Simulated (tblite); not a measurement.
**C2H3CuO (SMILES [CH3][Cu]<-[C-]#[O+]) at GFN2-xTB**

Wanted: the response to a field of C2H3CuO. 

Program for the calculation: tblite 0.8.0.

13 further runs of the same task are left out: 13 set aside as unsound or not needed.

### Step 1. Starting point

C2H3CuO has 7 atoms, charge 0, and is taken as a singlet. As SMILES, `[CH3][Cu]<-[C-]#[O+]`. Geometry: a GFN2-xTB relaxation, a rough one for these elements and not checked as a minimum.

Bond lengths: Cu1–C2 1.773 Å, C2–O3 1.139 Å, Cu1–C4 1.983 Å, C4–H5 1.094 Å, C4–H6 1.099 Å, C4–H7 1.096 Å. Angles: Cu1–C2–O3 179.7°, C2–Cu1–C4 169.4°, Cu1–C4–H5 115.8°, Cu1–C4–H6 112.3°, Cu1–C4–H7 113.8°, H5–C4–H6 104.6°, H5–C4–H7 104.5°, H6–C4–H7 104.8°.

### Step 2. The response to a field at GFN2-xTB

Input file start.xyz:

```xyz
7
Cu(CO)Me
Cu     0.158460    -0.080360     0.651760
C      0.016340    -0.005030     2.417570
O     -0.070120     0.038960     3.552590
C     -0.008620     0.002860    -1.322290
H     -1.029910    -0.007880    -1.713660
H      0.487000    -0.843000    -1.817860
H      0.446840     0.894460    -1.768100
```

Input file run.py:

```python
"""GFN2-xTB finite-field polarizability"""
import json
import numpy as np
from tblite.interface import Calculator
from tblite.library import ffi
from tblite.interface import symbols_to_numbers

symbols = list(map(str, np.loadtxt("start.xyz", skiprows=2, usecols=0, dtype=str, ndmin=1)))
numbers = np.array(symbols_to_numbers(symbols))
positions = np.loadtxt("start.xyz", skiprows=2, usecols=(1, 2, 3), ndmin=2) / 0.529177210903

def dipole(field):
    tb = Calculator("GFN2-xTB", numbers, positions, charge=0, uhf=0)
    tb.set("verbosity", 0)
    tb.set("accuracy", 0.01)
    tb.add("electric-field", ffi.new("double[3]", list(field)))
    return tb.singlepoint()

F = 0.001  # field step, atomic units
res = dipole([0.0, 0.0, 0.0])
alpha = np.array([(dipole(F * v).get('dipole') - dipole(-F * v).get('dipole')) / (2 * F) for v in np.eye(3)])
print(f"E = {res.get('energy'):.8f} Eh")
print("polarizability tensor (bohr^3)")
for row in alpha:
    print("".join(f"{v:12.4f}" for v in row))
w = np.linalg.eigvalsh((alpha + alpha.T) / 2)
print("principal values", np.round(w, 3), " isotropic %.3f" % w.mean())
out = {k: np.asarray(res.get(k)).tolist() for k in ("energy", "gradient", "charges", "dipole", "orbital-energies", "orbital-occupations")}
out.update(symbols=symbols, positions=(positions * 0.529177210903).tolist(), alpha=alpha.tolist())
json.dump(out, open("results.json", "w"))
```

The run is started by

```console
$ python run.py
```

The log of the run:

```text
E = -13.69692065 Eh
polarizability tensor (bohr^3)
     60.3568      2.1301     -9.6527
      2.1282     62.8566      4.8457
     -9.6613      4.8526     88.7994
principal values [55.624 64.068 92.32 ]  isotropic 70.671
```

It took 0.4 s on 1 thread of Intel Xeon at 2.50GHz (Skylake/Cascade Lake), shared host.

### Step 3. Summary of results

Level: GFN2-xTB.

| quantity | value |
| --- | --- |
| total energy | -13.69692 Eh |
| dipole moment | 2.65 D |
| HOMO energy | -10.07 eV |
| LUMO energy | -8.71 eV |
| HOMO–LUMO gap | 1.36 eV |
| largest force on an atom | 0.027 eV/Å |
| mean static polarisability | 70.7 bohr³ |
